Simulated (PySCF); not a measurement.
**BeH2O2 (Be(OH)2): HF/ma-def2-TZVP (max memory mb 1860)**

Wanted: a structure relaxation of BeH2O2 (Be(OH)2). 

Program for the calculation: PySCF 2.14.0.

### 1 The molecule

BeH2O2: 5 atoms, total charge 0, spin state singlet. SMILES: `[OH][Be][OH]`. Geometry: a GFN2-xTB relaxation, a rough one for these elements and not checked as a minimum. The run starts from this shape.

Bond lengths: Be1–O2 1.385 Å, Be1–O4 1.384 Å, O2–H3 0.939 Å, O4–H5 0.939 Å. Angles: O2–Be1–O4 179.6°, Be1–O2–H3 178.5°, Be1–O4–H5 178.3°.

### 2 A structure relaxation at HF/ma-def2-TZVP (max memory mb 1860)

start.xyz reads:

```xyz
5
BeH2O2
Be     0.002550    -0.004700     0.001640
O     -0.177660     0.408560     1.311130
H     -0.310140     0.709990     2.190770
O      0.185700    -0.425820    -1.304360
H      0.299550    -0.688030    -2.199180
```

input.py reads:

```python
from pyscf import gto, scf
from pyscf.geomopt.geometric_solver import kernel as optimise

mol = gto.M(
    atom='start.xyz',
    max_memory=1860,
    verbose=3,
    basis='ma-def2-tzvp',
    spin=0,
    charge=0,
)

mf = scf.RHF(mol)
mf.conv_tol = 1e-10
converged, mol_eq = optimise(mf, maxsteps=60, convergence_set='GAU_TIGHT')
print('converged:', converged)
print(mol_eq.tostring())

mf.reset(mol_eq)
mol = mol_eq
mf.kernel()
if not mf.converged:
    mf = mf.newton().run(mf.mo_coeff, mf.mo_occ)
e_tot = mf.e_tot
print(f'total energy: {e_tot:.8f} hartree')
```

Launch:

```
$ OMP_NUM_THREADS=1 python input.py
```

Output:

```text
convergence_set           GAU_TIGHT
maxiter                   60
----------------------------------------------------------
Custom engine selected.
Bonds will be generated from interatomic distances less than 1.20 times sum of covalent radii
15 internal coordinates being used (instead of 15 Cartesians)
Internal coordinate system (atoms numbered from 1):
Distance 1-2
Distance 1-4
Distance 2-3
Distance 4-5
LinearAngleX 2-1-4
LinearAngleY 2-1-4
LinearAngleX 1-2-3
LinearAngleY 1-2-3
LinearAngleX 1-4-5
LinearAngleY 1-4-5
Translation-X 1-5
Translation-Y 1-5
Translation-Z 1-5
Rotation-A 1-5
Rotation-B 1-5
Rotation-C 1-5
> ===== Optimization Info: ====
> Job type: Energy minimization
> Maximum number of optimization cycles: 60
> Initial / maximum trust radius (Angstrom): 0.100 / 0.300
> Convergence Criteria:
> Will converge when all 5 criteria are reached:
>  |Delta-E| < 1.00e-06
>  RMS-Grad  < 1.00e-05
>  Max-Grad  < 1.50e-05
>  RMS-Disp  < 4.00e-05
>  Max-Disp  < 6.00e-05
> === End Optimization Info ===

Geometry optimization cycle 1
Cartesian coordinates (Angstrom)
 Atom        New coordinates             dX        dY        dZ
  Be   0.002550  -0.004700   0.001640    0.000000  0.000000  0.000000
   O  -0.177660   0.408560   1.311130    0.000000  0.000000  0.000000
   H  -0.310140   0.709990   2.190770    0.000000  0.000000  0.000000
   O   0.185700  -0.425820  -1.304360    0.000000  0.000000  0.000000
   H   0.299550  -0.688030  -2.199180    0.000000  0.000000  0.000000

WARN: Mole.unit (angstrom) is changed to Bohr

[... 10 lines left out ...]
Step    0 : Gradient = 1.745e-02/2.248e-02 (rms/max) Energy = -165.7156750714
[... 52 lines left out ...]
converged SCF energy = -165.716167090533
[... 63 lines left out ...]
converged SCF energy = -165.717546975699
[... 63 lines left out ...]
converged SCF energy = -165.719534935133
[... 63 lines left out ...]
converged SCF energy = -165.720882168431
[... 62 lines left out ...]
converged SCF energy = -165.720916563393
[... 62 lines left out ...]
converged SCF energy = -165.720917270957
[... 62 lines left out ...]
converged SCF energy = -165.720918851947
[... 63 lines left out ...]
converged SCF energy = -165.721000470911
[... 62 lines left out ...]
converged SCF energy = -165.721048613905
[... 62 lines left out ...]
converged SCF energy = -165.721200648255
[... 62 lines left out ...]
converged SCF energy = -165.721491970299
[... 62 lines left out ...]
converged SCF energy = -165.721606287549
[... 62 lines left out ...]
converged SCF energy = -165.721613864485
[... 62 lines left out ...]
converged SCF energy = -165.72161527151
[... 62 lines left out ...]
converged SCF energy = -165.721615332543
[... 2 lines left out ...]
0 Be     0.0000002449    -0.0000008337    -0.0000010547
1 O     0.0000016845     0.0000003699     0.0000016575
2 H    -0.0000018775     0.0000009434     0.0000011747
3 O    -0.0000010996    -0.0000016879    -0.0000000515
4 H     0.0000010477     0.0000012082    -0.0000017261
----------------------------------------------
cycle 46: E = -165.721615333  dE = -1.96417e-09  norm(grad) = 4.7939e-06
Step   45 : Displace = 1.734e-04/2.389e-04 (rms/max) Trust = 3.000e-01 (=) Grad = 2.144e-06/2.407e-06 (rms/max) E (change) = -165.7216153325 (-1.964e-09) Quality = 1.192
Hessian Eigenvalues: 2.81904e-03 1.93762e-02 3.34009e-02 ... 4.40122e-01 6.11104e-01 7.03117e-01

Geometry optimization cycle 47
Cartesian coordinates (Angstrom)
 Atom        New coordinates             dX        dY        dZ
  Be   0.057689  -0.122172   0.047166   -0.000005  0.000016 -0.000004
   O  -0.000579   0.333947   1.389447   -0.000005 -0.000001 -0.000003
   H  -0.713685   0.677724   1.887541    0.000006 -0.000007  0.000015
   O   0.139761  -0.628697  -1.275655   -0.000001  0.000012  0.000001
   H   0.516813  -0.260803  -2.048498    0.000005 -0.000021 -0.000009
converged SCF energy = -165.721615332616
--------------- RHF_Scanner gradients ---------------
         x                y                z
0 Be     0.0000000657    -0.0000000932    -0.0000002654
1 O     0.0000000585    -0.0000001168     0.0000003694
2 H    -0.0000001918     0.0000003067     0.0000002662
3 O    -0.0000000501    -0.0000002751     0.0000001406
4 H     0.0000001177     0.0000001785    -0.0000005107
----------------------------------------------
cycle 47: E = -165.721615333  dE = -7.31575e-11  norm(grad) = 9.18209e-07
Step   46 : Displace = 1.611e-05/2.237e-05 (rms/max) Trust = 3.000e-01 (=) Grad = 4.106e-07/5.536e-07 (rms/max) E (change) = -165.7216153326 (-7.316e-11) Quality = 1.545
Hessian Eigenvalues: 2.81904e-03 1.93762e-02 3.34009e-02 ... 4.40122e-01 6.11104e-01 7.03117e-01
Converged! =D

converged: True
Be          0.05768916       -0.12217152        0.04716553
O          -0.00057909        0.33394733        1.38944698
H          -0.71368486        0.67772378        1.88754096
O           0.13976136       -0.62869682       -1.27565539
H           0.51681344       -0.26080277       -2.04849809
converged SCF energy = -165.721615332617
total energy: -165.72161533 hartree
```

Wall time 4.6 min (1 thread of Arm Neoverse V1, shared host); peak memory 0.26 GiB.

Steps, from the record of the run:

```tsv
step	energy from the first frame kept (eV)	largest force (eV/Å)
0	0.0000	1.1558
2	-0.0133	0.0273
4	-0.0247	0.8963
6	-0.0509	0.2601
8	-0.0858	0.9167
10	-0.1045	0.5116
12	-0.1417	0.0619
14	-0.1426	0.0168
16	-0.1426	0.0058
18	-0.1426	0.0053
20	-0.1427	0.0082
22	-0.1434	0.1030
24	-0.1449	0.0703
26	-0.1459	0.0458
28	-0.1470	0.1113
30	-0.1504	0.3013
32	-0.1567	0.1324
34	-0.1596	0.1114
36	-0.1614	0.0122
38	-0.1616	0.0142
40	-0.1616	0.0071
42	-0.1616	0.0035
44	-0.1616	0.0006
46	-0.1616	0.0000
```

After the run. Bond lengths: Be1–O2 1.419 Å, Be1–O4 1.419 Å, O2–H3 0.935 Å, O4–H5 0.935 Å. Angles: O2–Be1–O4 177.6°, Be1–O2–H3 130.8°, Be1–O4–H5 130.8°.

### 3 Outcome

At HF/ma-def2-TZVP (max memory mb 1860):

| quantity | value |
| --- | --- |
| total energy at the end | -165.72162 Eh |
| dipole moment | 1.58 D |
| HOMO energy | -13.32 eV |
| LUMO energy | 0.39 eV |
| HOMO–LUMO gap | 13.71 eV |

In words: At the final geometry: Bond lengths: Be1–O2 1.419 Å, Be1–O4 1.419 Å, O2–H3 0.935 Å, O4–H5 0.935 Å. Angles: O2–Be1–O4 177.6°, Be1–O2–H3 130.8°, Be1–O4–H5 130.8°. The optimisation took 46 steps and changed the energy by -0.162 eV.
